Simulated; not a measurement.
# CCSDT(Q)/STO-3G run of GaH3F− ([GaFH3]-)

Aim: the energy change on altering one bond length of GaH3F− ([GaFH3]-) at CCSDT(Q)/STO-3G, from 2 runs. 

The results are computed with an electronic-structure code.

15 further runs of the same task are left out: 14 that didn't finish, 1 set aside as unsound or not needed.

## (1) The molecule

The species is GaH3F− (5 atoms), meant as a singlet with charge -1. SMILES: `[H][Ga-]([H])([H])[F]`. Geometry: a GFN2-xTB relaxation, a rough one for these elements and not checked as a minimum.

Bond lengths: Ga1–F2 1.780 Å, Ga1–H3 1.555 Å, Ga1–H4 1.553 Å, Ga1–H5 1.555 Å. Angles: F2–Ga1–H3 106.3°, F2–Ga1–H4 106.5°, F2–Ga1–H5 106.5°, H3–Ga1–H4 112.2°, H3–Ga1–H5 112.4°, H4–Ga1–H5 112.4°.

## (2) The energy at CCSDT(Q)/STO-3G

Input file input.yaml:

```yaml
crystal:
  periodic: [false, false, false]
  atoms:
    - {symbol: Ga, position_ang: [-0.001630, 0.000950, -0.092090]}
    - {symbol: F, position_ang: [0.012090, -0.018880, 1.687450]}
    - {symbol: H, position_ang: [1.487040, 0.011700, -0.540050]}
    - {symbol: H, position_ang: [-0.751680, 1.294240, -0.514180]}
    - {symbol: H, position_ang: [-0.745820, -1.288010, -0.541120]}
basis:
  gaussian:
    orbitals: STO-3G
total_charge: -1
correlation:
  method: ccsdt_q
  frozen_orbitals: {F: 1, Ga: 9, H: 0}
accuracy: high
scf:
  omitted_lower_state_checks: [cluster_reference, increment]
```

Launch:

```console
dft run input.yaml --threads 1 --pin off --max-ram 2610MiB --events-out events.jsonl --progress --plain --runs-dir runs
```

The program printed, cut to the lines that bear on the results:

```text
Warning: RAYON_NUM_THREADS=1 ignored (pool sized by the plan → 1); use --threads N
Functional definition: HF
  name "HF"
[...]
388 factors; integrals over basis functions are off by at most 5.8e-9 eV
[...]
mean field -54437.74333109 eV, -2000.5501681900 hartree, gradient 6.9e-9 eV, S^2 0.000000; 0 other end points of the search recorded, 0 dependent functions left out
10 core orbitals not correlated: weight in the atoms' cores, before any rotation towards them, 1.000 or more for the frozen orbitals, at most 0.000 for the correlated occupied ones
reference -54437.74333109 eV, -2000.5501681900 hartree; 12, 12 occupied and 4, 4 virtual orbitals, 388 factors
second order -1.78225213 eV of doubles, -0.00000000 eV of singles
cycle   1  -2.03038816 eV  change   -2.5e-1 eV  update   1.0e-1
[...]
cycle  32  -2.64047392 eV  change    1.6e-9 eV  update   2.4e-9
perturbative correction -0.08732951 eV, -0.0032093002 hartree
Total energy: -54440.47113452 eV, -2000.6504131170 hartree
Checks for a lower state left out: cluster_reference, increment
```

It took 0.85 s on 1 thread of Arm Neoverse V1, shared host.

## (3) The distorted shape at the same level

Input file molecule.yaml:

```yaml
crystal:
  periodic: [false, false, false]
  atoms:
    - symbol: Ga
      position_ang: [0.184425, 0.323204, 0.020172]
    - symbol: F
      position_ang: [0.198145, 0.303374, 1.799712]
    - symbol: H
      position_ang: [1.673095, 0.333954, -0.427788]
    - symbol: H
      position_ang: [-0.565625, 1.616494, -0.401918]
    - symbol: H
      position_ang: [-0.745820, -1.288010, -0.541120]
basis:
  gaussian:
    orbitals: STO-3G
total_charge: -1
magnetization:
  spin_polarized: false
  initial_magnetization: 0
correlation:
  method: ccsdt_q
  frozen_orbitals: {F: 1, Ga: 9, H: 0}
accuracy: high
scf:
  omitted_lower_state_checks: [cluster_reference, increment]
```

Launch:

```console
dft run molecule.yaml --threads 1 --pin off --max-ram 2610MiB --events-out events.jsonl --progress --plain --runs-dir runs
```

The program printed, cut to the lines that bear on the results:

```text
Warning: RAYON_NUM_THREADS=1 ignored (pool sized by the plan → 1); use --threads N
[... 2 set-up lines as earlier in the session ...]
[...]
385 factors; integrals over basis functions are off by at most 7.0e-9 eV
[...]
mean field -54436.34851902 eV, -2000.4989097917 hartree, gradient 2.6e-8 eV, S^2 0.000000; 0 other end points of the search recorded, 0 dependent functions left out
10 core orbitals not correlated: weight in the atoms' cores, before any rotation towards them, 1.000 or more for the frozen orbitals, at most 0.000 for the correlated occupied ones
reference -54436.34851902 eV, -2000.4989097917 hartree; 12, 12 occupied and 4, 4 virtual orbitals, 385 factors
second order -1.84873015 eV of doubles, -0.00000000 eV of singles
cycle   1  -2.17366673 eV  change   -3.2e-1 eV  update   1.1e-1
[...]
cycle  46  -2.83722076 eV  change  -5.0e-10 eV  update   2.7e-9
perturbative correction -0.08691684 eV, -0.0031941350 hartree
Total energy: -54439.27265662 eV, -2000.6063698666 hartree
Checks for a lower state left out: cluster_reference, increment
```

Run time: 1 s. Hardware: 1 thread of Arm Neoverse V1, shared host.

## (4) Results

At CCSDT(Q)/STO-3G, 10 core orbitals frozen:

```
                                                          quantity           value
                                         first shape: total energy  -2000.65041 Eh
         first shape: correlation energy (10 core orbitals frozen)      -100.2 mEh
                                        first shape: T1 diagnostic           0.026
                                     distorted shape: total energy  -2000.60637 Eh
     distorted shape: correlation energy (10 core orbitals frozen)      -107.5 mEh
                                    distorted shape: T1 diagnostic           0.029
energy change with the Ga1–H5 bond stretched from 1.555 to 1.943 Å        1.198 eV
```

What this shows: With the Ga1–H5 bond stretched from 1.555 to 1.943 Å the energy rises by 1.20 eV (116 kJ/mol). The first shape isn't relaxed at this level, so the change isn't measured from a minimum. The minimal basis adds a large error of its own. The T1 diagnostic (first shape) of 0.026 is above the customary mark for such species, so a single reference may not serve. The T1 diagnostic (distorted shape) of 0.029 is above the customary mark for such species, so a single reference may not serve.
